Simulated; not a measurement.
# Be2PtF: one candidate structure, part 2 of 3

Aim: relax Be2PtF from this start, chalcopyrite type (I-42d, No. 122), and see where it ends.

DFT PBE, scalar-relativistic, plane waves, PAW.

### 3 Coarse relaxation

File input.yaml:

```yaml
crystal:
  lattice:
    - [-2.2586914373, 2.2586914373, 4.4509733831]
    - [2.2586914373, -2.2586914373, 4.4509733831]
    - [2.2586914373, 2.2586914373, -4.4509733831]
  atoms:
    - { symbol: Be, position: [0.375, 0.3824, 0.5074] }
    - { symbol: Be, position: [0.6176, 0.125, 0.9926] }
    - { symbol: Be, position: [0.875, 0.8676, 0.4926] }
    - { symbol: Be, position: [0.1324, 0.625, 0.0074] }
    - { symbol: Pt, position: [0.0, 0.0, 0.0] }
    - { symbol: Pt, position: [0.75, 0.25, 0.5] }
    - { symbol: F, position: [0.5, 0.5, 0.0] }
    - { symbol: F, position: [0.25, 0.75, 0.5] }
basis:
  ecutwfc: 420
kpoints:
  mp_grid: { grid: [6, 6, 6] }
hamiltonian:
  xc: pbe
scf:
  occupations: { method: gaussian, width: 0.1 }
  lower_state_search: "off"
output:
  forces: true
  stress: true
  eigenvalues: true
relax:
  adjacent_minimum: "off"
  f_tol: 0.04
  max_steps: 70
  cell: { stress_tol: 0.4 }
```

On the command line:

```bash
$ dft run input.yaml --threads 1 --pin off --max-ram 2560MiB --backend cpu --events-out ev --progress --plain --runs-dir out
```

Output:

```text
Warning: RAYON_NUM_THREADS=1 ignored (pool sized by the plan → 1); use --threads N
Engine: dft, aarch64-unknown-linux-gnu
Pseudopotentials: kind: paw
Pseudopotential: Be, paw, valence charge 2, recommended cutoff 420 eV (normal), Be.paw
Pseudopotential: Pt, paw, valence charge 18, recommended cutoff 420 eV (normal), Pt.paw
Pseudopotential: F, paw, valence charge 7, recommended cutoff 420 eV (normal), F.paw
Functional definition: PBE
  parameter kappa = 0.804
  parameter beta = 0.06672455060314922
  exchange = pbe_x(kappa = kappa, mu = beta*pi^2/3)
  correlation = pbe_c(beta = beta)
Crystal: 8 atoms, lattice volume = 90.830 Å³
Basis set: ecut = 420 eV, 1775 PW (Γ), exchange–correlation on 80×80×80 points (8 copies of the dense FFT grid, shifted against one another)
Bands: 37, of which v1, the nominal top of the filled ones, is band 29 counted from 1 (28 counted from 0)
Symmetry: 8 space group operations
Space group: I-42d (ITA 122), of the structure as read, at distance tolerance 4.5e-5 Å
k-points: 30 of 216 (time reversal used)
Non-local potential: Be, projectors of the file, l = 0: 2, l = 1: 2, l = 2: 1
Non-local potential: Pt, projectors of the file, l = 0: 3, l = 1: 2, l = 2: 2, l = 3: 1
Non-local potential: F, projectors of the file, l = 0: 2, l = 1: 2, l = 2: 1
PAW form: soft (Blöchl's): semilocal exchange-correlation on the pseudo side does not see the compensation charge
PAW one-centre angular grid: Be, 110 points (default); XC on 64 Gauss nodes
PAW one-centre angular grid: Pt, 590 points (default); XC on 64 Gauss nodes
PAW one-centre angular grid: F, 110 points (default); XC on 64 Gauss nodes
Initial density: superposition of atomic densities (neutral atoms: chi_scale 0, normalization atom), corrected by the library's trained network
Initial wavefunctions: pseudopotential atomic-orbital guess
Functional: x = pbe(κ = 0.804, μ = 0.2195149727645171), c = pbe(β = 0.06672455060314922)
SCF iter   1: F=—  HF=-27032.132323 eV  |F-HF|=—  |Δ(HF+E_count)|=         —  Δρ=7.21e-3  dr2=5.50e-2  ethr=1.77e-3  ⟨swp⟩=6.3  Hψ=4887  notcnv=0  defer=9
preconditioner: auto → Kerker (q_TF=auto, 2.532 Å⁻¹)  [metal: Δε(μ)=0.054 eV  Ē_g=9.652 eV  σ=0.100 eV  W_gap=0.29  n_scr=22 (ndim 8)  ℏωp=24.0 eV  f_vac=0.000  D(μ)=1.28/eV (n_scr^D=10)]
SCF iter   2: F=—  HF=-27032.123764 eV  |F-HF|=—  |Δ(HF+E_count)|=   8.56e-3  Δρ=4.03e-3  dr2=2.25e-2  ethr=9.49e-5  ⟨swp⟩=1.1  Hψ=1352  notcnv=0  defer=14
SCF iter   3: F=—  HF=-27032.119124 eV  |F-HF|=—  |Δ(HF+E_count)|=   4.64e-3  Δρ=2.09e-3  dr2=7.46e-3  ethr=3.88e-5  ⟨swp⟩=1.2  Hψ=1108  notcnv=0  defer=14
SCF iter   4: F=—  HF=-27032.117246 eV  |F-HF|=—  |Δ(HF+E_count)|=   1.88e-3  Δρ=7.84e-4  dr2=4.05e-4  ethr=1.29e-5  ⟨swp⟩=2.1  Hψ=1490  notcnv=0  defer=14
SCF iter   5: F=—  HF=-27032.117242 eV  |F-HF|=—  |Δ(HF+E_count)|=   3.76e-6  Δρ=3.68e-4  dr2=1.72e-4  ethr=6.98e-7  ⟨swp⟩=2.7  Hψ=1809  notcnv=0  defer=14
SCF iter   6: F=—  HF=-27032.117215 eV  |F-HF|=—  |Δ(HF+E_count)|=   2.73e-5  Δρ=1.04e-4  dr2=9.69e-6  ethr=2.97e-7  ⟨swp⟩=2.0  Hψ=1403  notcnv=0  defer=14
SCF iter   7: F=—  HF=-27032.117194 eV  |F-HF|=—  |Δ(HF+E_count)|=   2.13e-5  Δρ=2.62e-5  dr2=6.10e-7  ethr=1.67e-8  ⟨swp⟩=2.0  Hψ=1620  notcnv=0  defer=14
SCF iter   8: F=-27032.117194 eV  HF=-27032.117194 eV  |F-HF|=1.30e-8  |Δ(HF+E_count)|=   1.06e-7  Δρ=5.53e-6  dr2=2.81e-8  ethr=1.72e-10  ⟨swp⟩=8.5  Hψ=4586  notcnv=0
SCF 1 converged in 8 iterations: F = -27032.117194 eV  dr2 = 2.81e-8
relax step   1: F+E_penalty+E_count = -27032.11719370 eV  Δ(F+E_penalty+E_count) = +0.000e0 eV  max|allowed force component| = 3.893e0 eV/Å  Δτ_max = 0.0000 Å  P = +26.452 GPa  Ω = 90.830 Å³  (8 SCF iters, dr2 threshold 1.00e-7 eV, accepted)
Crystal: 8 atoms, lattice volume = 98.718 Å³
Basis set: ecut = 420 eV, 1927 PW (Γ), exchange–correlation on 80×80×80 points (8 copies of the dense FFT grid, shifted against one another)
Initial density: handed on by an earlier stage of this run
Initial wavefunctions: those handed on with the density
iter 1 solved again at ethr=8.35e-4 eV; its pass at ethr=3.10e-3 eV (dr2=4.84e-1 eV) is discarded
SCF iter   1: F=—  HF=-27034.170195 eV  |F-HF|=—  |Δ(HF+E_count)|=         —  Δρ=1.69e-2  dr2=4.76e-1  ethr=8.35e-4  ⟨swp⟩=1.6  Hψ=5165  notcnv=0
preconditioner: auto → Kerker (q_TF=auto, 2.497 Å⁻¹)  [metal: Δε(μ)=0.114 eV  Ē_g=8.995 eV  σ=0.100 eV  W_gap=0.49  n_scr=30 (ndim 8)  ℏωp=23.0 eV  f_vac=0.000  D(μ)=1.58/eV (n_scr^D=10)]
SCF iter   2: F=—  HF=-27034.087991 eV  |F-HF|=—  |Δ(HF+E_count)|=   8.22e-2  Δρ=8.42e-3  dr2=1.11e-1  ethr=8.21e-4  ⟨swp⟩=2.9  Hψ=1803  notcnv=0
SCF iter   3: F=—  HF=-27034.058346 eV  |F-HF|=—  |Δ(HF+E_count)|=   2.96e-2  Δρ=3.71e-3  dr2=3.19e-2  ethr=1.92e-4  ⟨swp⟩=1.0  Hψ=1326  notcnv=0  defer=2
SCF iter   4: F=—  HF=-27034.047806 eV  |F-HF|=—  |Δ(HF+E_count)|=   1.05e-2  Δρ=1.57e-3  dr2=2.41e-3  ethr=5.50e-5  ⟨swp⟩=2.1  Hψ=1518  notcnv=0  defer=2
SCF iter   5: F=—  HF=-27034.047284 eV  |F-HF|=—  |Δ(HF+E_count)|=   5.22e-4  Δρ=6.61e-4  dr2=4.68e-4  ethr=4.16e-6  ⟨swp⟩=2.0  Hψ=1534  notcnv=0  defer=21
SCF iter   6: F=—  HF=-27034.047251 eV  |F-HF|=—  |Δ(HF+E_count)|=   3.22e-5  Δρ=1.53e-4  dr2=2.82e-5  ethr=8.08e-7  ⟨swp⟩=2.2  Hψ=1584  notcnv=0  defer=23
SCF iter   7: F=—  HF=-27034.047256 eV  |F-HF|=—  |Δ(HF+E_count)|=   4.51e-6  Δρ=3.58e-5  dr2=1.35e-6  ethr=4.86e-8  ⟨swp⟩=2.0  Hψ=1484  notcnv=0  defer=26
SCF iter   8: F=-27034.047256 eV  HF=-27034.047256 eV  |F-HF|=9.45e-9  |Δ(HF+E_count)|=   4.63e-7  Δρ=7.15e-6  dr2=4.47e-8  ethr=1.38e-9  ⟨swp⟩=8.9  Hψ=4503  notcnv=0
SCF 2 converged in 8 iterations: F = -27034.047256 eV  dr2 = 4.47e-8
relax step   2: F+E_penalty+E_count = -27034.04725632 eV  Δ(F+E_penalty+E_count) = -1.930e0 eV  max|allowed force component| = 1.577e0 eV/Å  Δτ_max = 0.1103 Å  P = +4.943 GPa  Ω = 98.718 Å³  energy of the carried Pulay correction = -1.418e-2 eV  (8 SCF iters, dr2 threshold 8.00e-7 eV, accepted)
Crystal: 8 atoms, lattice volume = 99.162 Å³
Basis set: ecut = 420 eV, 1943 PW (Γ), exchange–correlation on 80×80×80 points (8 copies of the dense FFT grid, shifted against one another)
iter 1 solved again at ethr=8.54e-5 eV; its pass at ethr=3.10e-3 eV (dr2=4.95e-2 eV) is discarded
SCF iter   1: F=—  HF=-27034.547287 eV  |F-HF|=—  |Δ(HF+E_count)|=         —  Δρ=7.76e-3  dr2=4.82e-2  ethr=8.54e-5  ⟨swp⟩=2.0  Hψ=5432  notcnv=0
preconditioner: auto → Kerker (q_TF=auto, 2.495 Å⁻¹)  [metal: Δε(μ)=0.137 eV  Ē_g=8.967 eV  σ=0.100 eV  W_gap=0.49  n_scr=22 (ndim 8)  ℏωp=23.0 eV  f_vac=0.000  D(μ)=2.47/eV (n_scr^D=14)]
SCF iter   2: F=—  HF=-27034.545649 eV  |F-HF|=—  |Δ(HF+E_count)|=   1.64e-3  Δρ=4.66e-3  dr2=1.57e-2  ethr=8.32e-5  ⟨swp⟩=1.0  Hψ=1110  notcnv=0
SCF iter   3: F=—  HF=-27034.545459 eV  |F-HF|=—  |Δ(HF+E_count)|=   1.90e-4  Δρ=8.08e-4  dr2=6.55e-4  ethr=2.71e-5  ⟨swp⟩=1.2  Hψ=1212  notcnv=0
SCF iter   4: F=—  HF=-27034.545558 eV  |F-HF|=—  |Δ(HF+E_count)|=   9.93e-5  Δρ=2.63e-4  dr2=6.11e-5  ethr=1.13e-6  ⟨swp⟩=2.0  Hψ=1453  notcnv=0
SCF iter   5: F=—  HF=-27034.545574 eV  |F-HF|=—  |Δ(HF+E_count)|=   1.60e-5  Δρ=1.14e-4  dr2=9.82e-6  ethr=1.05e-7  ⟨swp⟩=2.0  Hψ=1582  notcnv=0
SCF iter   6: F=—  HF=-27034.545574 eV  |F-HF|=—  |Δ(HF+E_count)|=   3.10e-7  Δρ=5.18e-5  dr2=2.11e-6  ethr=1.69e-8  ⟨swp⟩=2.0  Hψ=1608  notcnv=0
SCF iter   7: F=-27034.545573 eV  HF=-27034.545574 eV  |F-HF|=1.38e-7  |Δ(HF+E_count)|=   3.78e-7  Δρ=1.12e-5  dr2=2.09e-7  ethr=1.38e-9  ⟨swp⟩=5.2  Hψ=4393  notcnv=0
SCF 3 converged in 7 iterations: F = -27034.545573 eV  dr2 = 2.09e-7
relax step   3: F+E_penalty+E_count = -27034.54557338 eV  Δ(F+E_penalty+E_count) = -4.983e-1 eV  max|allowed force component| = 4.842e-1 eV/Å  Δτ_max = 0.1009 Å  P = -1.277 GPa  Ω = 99.162 Å³  energy of the carried Pulay correction = -1.494e-2 eV  (7 SCF iters, dr2 threshold 8.00e-7 eV, accepted)
[... from here on, the SCF cycles and remarks between the steps are left out ...]
relax step   4: F+E_penalty+E_count = -27034.71136103 eV  Δ(F+E_penalty+E_count) = -1.658e-1 eV  max|allowed force component| = 6.374e-2 eV/Å  Δτ_max = 0.0866 Å  P = +0.394 GPa  Ω = 94.216 Å³  energy of the carried Pulay correction = -6.236e-3 eV  (7 SCF iters, dr2 threshold 8.00e-7 eV, accepted)
relax step   5: F+E_penalty+E_count = -27034.79323246 eV  Δ(F+E_penalty+E_count) = -8.187e-2 eV  max|allowed force component| = 2.648e-1 eV/Å  Δτ_max = 0.0179 Å  P = -0.849 GPa  Ω = 93.399 Å³  energy of the carried Pulay correction = -4.751e-3 eV  (7 SCF iters, dr2 threshold 8.00e-7 eV, accepted)
relax step   6: F+E_penalty+E_count = -27034.92458911 eV  Δ(F+E_penalty+E_count) = -1.314e-1 eV  max|allowed force component| = 1.863e-1 eV/Å  Δτ_max = 0.0090 Å  P = -1.274 GPa  Ω = 92.133 Å³  energy of the carried Pulay correction = -2.427e-3 eV  (6 SCF iters, dr2 threshold 8.00e-7 eV, accepted)
relax step   7: F+E_penalty+E_count = -27035.05353240 eV  Δ(F+E_penalty+E_count) = -1.289e-1 eV  max|allowed force component| = 7.979e-2 eV/Å  Δτ_max = 0.0016 Å  P = -1.122 GPa  Ω = 90.031 Å³  energy of the carried Pulay correction = +1.505e-3 eV  (6 SCF iters, dr2 threshold 8.00e-7 eV, accepted)
relax step   8: F+E_penalty+E_count = -27035.15526791 eV  Δ(F+E_penalty+E_count) = -1.017e-1 eV  max|allowed force component| = 3.970e-3 eV/Å  Δτ_max = 0.0046 Å  P = +0.398 GPa  Ω = 86.968 Å³  energy of the carried Pulay correction = +7.402e-3 eV  (6 SCF iters, dr2 threshold 8.00e-7 eV, accepted)
relax step   9: F+E_penalty+E_count = -27035.16454581 eV  Δ(F+E_penalty+E_count) = -9.278e-3 eV  max|allowed force component| = 9.239e-2 eV/Å  Δτ_max = 0.0125 Å  P = -0.545 GPa  Ω = 84.950 Å³  energy of the carried Pulay correction = +1.140e-2 eV  (6 SCF iters, dr2 threshold 8.00e-7 eV, accepted)
relax step  10: F+E_penalty+E_count = -27034.98709433 eV  Δ(F+E_penalty+E_count) = +1.775e-1 eV  max|allowed force component| = 1.389e-1 eV/Å  Δτ_max = 0.0246 Å  P = -9.403 GPa  Ω = 92.265 Å³  energy of the carried Pulay correction = -2.671e-3 eV  (7 SCF iters, dr2 threshold 8.00e-7 eV, rejected (line search))
relax step  11: F+E_penalty+E_count = -27035.17226482 eV  Δ(F+E_penalty+E_count) = -7.719e-3 eV  max|allowed force component| = 1.479e-1 eV/Å  Δτ_max = 0.0261 Å  P = +0.179 GPa  Ω = 86.142 Å³  energy of the carried Pulay correction = +9.027e-3 eV  (9 SCF iters, accepted)
relax step  12: F+E_penalty+E_count = -27035.17821365 eV  Δ(F+E_penalty+E_count) = -5.949e-3 eV  max|allowed force component| = 4.127e-4 eV/Å  Δτ_max = 0.0160 Å  P = +0.022 GPa  Ω = 85.833 Å³  energy of the carried Pulay correction = +9.638e-3 eV  (5 SCF iters, dr2 threshold 8.00e-7 eV, accepted)
relax step  13: F+E_penalty+E_count = -27035.35856845 eV  Δ(F+E_penalty+E_count) = -1.804e-1 eV  max|allowed force component| = 9.062e-3 eV/Å  Δτ_max = 0.0000 Å  P = +2.794 GPa  Ω = 85.833 Å³  stress off target by 4.15e0 GPa  SCF on the basis re-selected at this cell (its energy is not comparable with the rows above)  (7 SCF iters)
relax step  14: F+E_penalty+E_count = -27035.41187403 eV  Δ(F+E_penalty+E_count) = -5.331e-2 eV  max|allowed force component| = 1.368e-3 eV/Å  Δτ_max = 0.0060 Å  P = +1.234 GPa  Ω = 85.881 Å³  energy of the carried Pulay correction = +3.952e-4 eV  (6 SCF iters, dr2 threshold 8.00e-7 eV, accepted)
relax step  15: F+E_penalty+E_count = -27035.41634577 eV  Δ(F+E_penalty+E_count) = -4.472e-3 eV  max|allowed force component| = 5.052e-3 eV/Å  Δτ_max = 0.0038 Å  P = -0.004 GPa  Ω = 86.340 Å³  energy of the carried Pulay correction = -3.327e-4 eV  (6 SCF iters, dr2 threshold 8.00e-7 eV, accepted)
iter 1 solved again at ethr=8.10e-7 eV; its pass at ethr=3.10e-3 eV (dr2=4.70e-4 eV) is discarded
SCF iter   1: F=—  HF=-27035.420528 eV  |F-HF|=—  |Δ(HF+E_count)|=         —  Δρ=3.36e-4  dr2=1.17e-5  ethr=8.10e-7  ⟨swp⟩=2.6  Hψ=7008  notcnv=0
preconditioner: auto → Kerker (q_TF=auto, 2.553 Å⁻¹)  [metal: Δε(μ)=0.009 eV  Ē_g=9.659 eV  σ=0.100 eV  W_gap=0.05  n_scr=18 (ndim 8)  ℏωp=24.6 eV  f_vac=0.000  D(μ)=2.79/eV (n_scr^D=18)]
SCF iter   2: F=—  HF=-27035.420623 eV  |F-HF|=—  |Δ(HF+E_count)|=   9.58e-5  Δρ=1.71e-4  dr2=3.06e-6  ethr=2.01e-8  ⟨swp⟩=2.0  Hψ=1517  notcnv=0
SCF iter   3: F=—  HF=-27035.420647 eV  |F-HF|=—  |Δ(HF+E_count)|=   2.36e-5  Δρ=3.16e-5  dr2=2.47e-7  ethr=5.27e-9  ⟨swp⟩=2.0  Hψ=1468  notcnv=0
SCF iter   4: F=—  HF=-27035.420647 eV  |F-HF|=—  |Δ(HF+E_count)|=   2.31e-7  Δρ=3.80e-6  dr2=5.91e-9  ethr=4.26e-10  ⟨swp⟩=2.0  Hψ=1684  notcnv=0
SCF iter   5: F=-27035.420647 eV  HF=-27035.420647 eV  |F-HF|=2.62e-10  |Δ(HF+E_count)|=   5.97e-9  Δρ=1.02e-6  dr2=9.52e-10  ethr=8.83e-12  ⟨swp⟩=4.4  Hψ=3484  notcnv=0
SCF 16 converged in 5 iterations: F = -27035.420647 eV  dr2 = 9.52e-10
relax step  16: F+E_penalty+E_count = -27035.42064722 eV  Δ(F+E_penalty+E_count) = -4.301e-3 eV  max|allowed force component| = 5.035e-3 eV/Å  Δτ_max = 0.0000 Å  P = +0.080 GPa  Ω = 86.340 Å³  stress off target by 9.18e-2 GPa  SCF on the basis re-selected at this cell (its energy is not comparable with the rows above)  (5 SCF iters)
basis re-selected at this cell: Δ(F+E_penalty+E_count) = -4.301e-3 eV, ΔP = +0.084 GPa vs the last step (what re-selecting the basis moved, of the pressure what is left beyond the Pulay correction that the steps carried, after the strain that the cell walked since its last selection, with what the two solves' SCF thresholds leave and, on support functions, any second-order correction that the steps lacked; it is no measure of the basis error at this ecutwfc). This SCF's stress stands 9.18e-2 GPa from its target on what of the cell is left free (relax.cell.stress_tol is 4.00e-1 GPa) and its largest allowed force component is 5.03e-3 eV/Å (relax.f_tol is 4.00e-2 eV/Å): within both
SCF converged after 5 iterations
Free energy (F): -27035.420647 eV
Harris-Foulkes:  -27035.420647 eV  (|F-HF|=2.62e-10)
Internal energy: -27035.406682 eV  (E = F + TS)
E sigma→0 (E₀):  -27035.413665 eV
Entropy (-TS):   -0.013965 eV (-1.746 meV/atom)
Fermi energy:    12.407239 eV
--- Per-component energies (eV) ---
  E_band       = -602.201440
  E_kinetic    = 1768.246908
  E_local      = -5572.413726  (includes V_loc(G=0)·N_el)
  E_nonlocal   = 561.522983
  E_hartree    = 2124.226936
  E_xc         = -760.810347
  E_vxc        = -891.799110  (∫ρ·V_xc dr)
  E_paw        = -19547.169721  (= ΣΔE_a)
  E_vpaw       = -716.218782  (= ΣTr[D̂ρ^β])
  E_aug_tail   = 0.004493  (compensation charges beyond the density's cutoff)
  E_ewald      = -5609.014207
  E_smearing   = -0.013965  (= −TS)
  E_closure    = 0.000000  (closes the sum)
  Σ components = -27035.420647   (vs F -27035.420647, Δ=0.00e0)
--- Forces (eV/Å), atoms counted from 1 ---
  atom   1  Be     0.00503487    -0.00000000     0.00000000
  atom   2  Be    -0.00000000    -0.00503487    -0.00000000
  atom   3  Be    -0.00503487    -0.00000000    -0.00000000
  atom   4  Be    -0.00000000     0.00503487     0.00000000
  atom   5  Pt    -0.00000000     0.00000000     0.00000000
  atom   6  Pt    -0.00000000    -0.00000000    -0.00000000
  atom   7  F     -0.00000000     0.00000000     0.00000000
  atom   8  F      0.00000000    -0.00000000     0.00000000
  max |Σ_I F_I| component: 6.07e-17 eV/Å
--- Stress (GPa, compression-positive) ---
        0.091757      -0.000000       0.000000
        0.000000       0.091757       0.000000
       -0.000000       0.000000       0.056577
  P = ⅓ Tr σ = 0.0800 GPa (0.800 kbar)
--- Band table (eV; the first three rows and the last of 30) ---
  k-point 0: bands = ["-85.6138", "-85.6089", "-39.9033", "-39.9033", "-39.8513", "-39.8513", "-39.7913", "-39.7605", "-14.9634", "-14.7410", "2.3791", "2.3791", "3.2242", "3.2242", "3.4791", "3.6119", "4.7638", "7.2906", "8.5500", "8.6493", "8.6493", "8.9295", "9.3638", "9.3638", "9.8185", "10.4787", "10.5793", "13.8049", "13.8049", "14.3468", "14.9526", "15.9752", "15.9752", "16.6207", "17.6910", "18.2620", "18.2620"]
  k-point 1: bands = ["-85.6134", "-85.6092", "-39.9012", "-39.8999", "-39.8575", "-39.8548", "-39.7865", "-39.7612", "-14.9482", "-14.7559", "2.3721", "2.4142", "2.9942", "3.0160", "3.6595", "3.6757", "5.3367", "7.4619", "8.2850", "8.6010", "8.7303", "8.8388", "8.8713", "9.5488", "9.9666", "10.4723", "10.6629", "12.3999", "13.2541", "14.2176", "15.7657", "15.7851", "16.3647", "17.3267", "17.8745", "18.1676", "18.5065"]
  k-point 2: bands = ["-85.6125", "-85.6101", "-39.8948", "-39.8904", "-39.8707", "-39.8644", "-39.7771", "-39.7637", "-14.9072", "-14.7964", "2.3975", "2.5079", "2.7475", "2.7510", "3.8018", "3.8326", "6.4119", "7.5656", "7.9400", "8.1115", "8.5714", "8.6253", "9.1560", "9.7561", "9.9924", "10.5952", "10.7770", "11.2272", "12.4097", "13.1270", "15.7277", "15.9314", "17.3175", "17.9599", "17.9661", "18.6173", "19.5552"]
  k-point 29: bands = ["-85.6113", "-85.6113", "-39.9107", "-39.9107", "-39.8439", "-39.8439", "-39.7760", "-39.7760", "-14.8522", "-14.8522", "2.2840", "2.2840", "3.3263", "3.3263", "3.3662", "3.3662", "7.3658", "7.3658", "8.6258", "8.6258", "8.8150", "8.8150", "8.9295", "8.9295", "10.0299", "10.0299", "11.0255", "11.0255", "11.4893", "11.4893", "14.6225", "14.6225", "18.6584", "18.6584", "19.0349", "19.0349", "19.8966"]
--- Relaxed structure (14 steps of the walk, 13 accepted, 2 SCFs on fresh bases) ---
  F+E_penalty+E_count = -27035.42064722 eV   max|allowed force component| = 5.035e-3 eV/Å   (the final SCF, on the basis selected at the relaxed cell)
  cell:  # Å, volume = 86.3395 Å³
    - [-2.6463647762429607, 2.6463647762429607, 3.08212447824276]
    - [2.6463647762429607, -2.6463647762429607, 3.08212447824276]
    - [2.6463647762429607, 2.6463647762429607, -3.08212447824276]
  atoms:
    - { symbol: Be, position: [0.375, 0.449325025483188, 0.574325025483188] }
    - { symbol: Be, position: [0.550674974516812, 0.12499999999999997, 0.925674974516812] }
    - { symbol: Be, position: [0.8749999999999999, 0.8006749745168118, 0.42567497451681185] }
    - { symbol: Be, position: [0.199325025483188, 0.6249999999999999, 0.07432502548318809] }
    - { symbol: Pt, position: [-1.9800553044327578e-19, -8.400234624866202e-20, -2.820078766919375e-19] }
    - { symbol: Pt, position: [0.75, 0.24999999999999992, 0.49999999999999994] }
    - { symbol: F, position: [0.49999999999999994, 0.49999999999999994, -2.820078766919404e-19] }
    - { symbol: F, position: [0.24999999999999992, 0.75, 0.49999999999999994] }
```

It took 2.6 min on 1 thread of Arm Neoverse V2, shared host; peak memory 0.42 GiB.

Step by step:

```
step  E - E(step 1) (eV/cell)  largest force component (eV/Å)  pressure (GPa)  volume (Å³)
   1                   0.0000                          3.8929           26.45        90.83
   2                  -1.9301                          1.5767            4.94        98.72
   3                  -2.4284                          0.4842           -1.28        99.16
   4                  -2.5942                          0.0637            0.39        94.22
   5                  -2.6760                          0.2648           -0.85        93.40
   6                  -2.8074                          0.1863           -1.27        92.13
   7                  -2.9363                          0.0798           -1.12        90.03
   8                  -3.0381                          0.0040            0.40        86.97
   9                  -3.0474                          0.0924           -0.54        84.95
  10                  -2.8699                          0.1389           -9.40        92.27
  11                  -3.0551                          0.1479            0.18        86.14
  12                  -3.0610                          0.0004            0.02        85.83
  13                  -3.2414                          0.0091            2.79        85.83
  14                  -3.2947                          0.0014            1.23        85.88
  15                  -3.2992                          0.0051            0.00        86.34
  16                  -3.3035                          0.0050            0.08        86.34
```

Step 1 is the start. Steps 13, 16 each repeat the geometry before them on a plane-wave basis chosen anew, so the energy can jump there without any move. Step 10 was tried and not accepted.

Lengths and angles in the start's conventional setting:

|  | before | after | change |
| --- | --- | --- | --- |
| a (Å) | 4.517 | 5.293 | +17.2 % |
| b (Å) | 4.517 | 5.293 | +17.2 % |
| c (Å) | 8.902 | 6.164 | -30.8 % |
| volume (Å³/atom) | 11.35 | 10.79 | -4.9 % |
| shortest distance (Å) | 1.927 | 1.791 | -7.1 % |
| space group (0.01 Å) | I-42d | I-42d | same |

Forces and stress were held to the start's 8 operations: a distortion of lower symmetry was not tested.

[end of part 2 of 3]
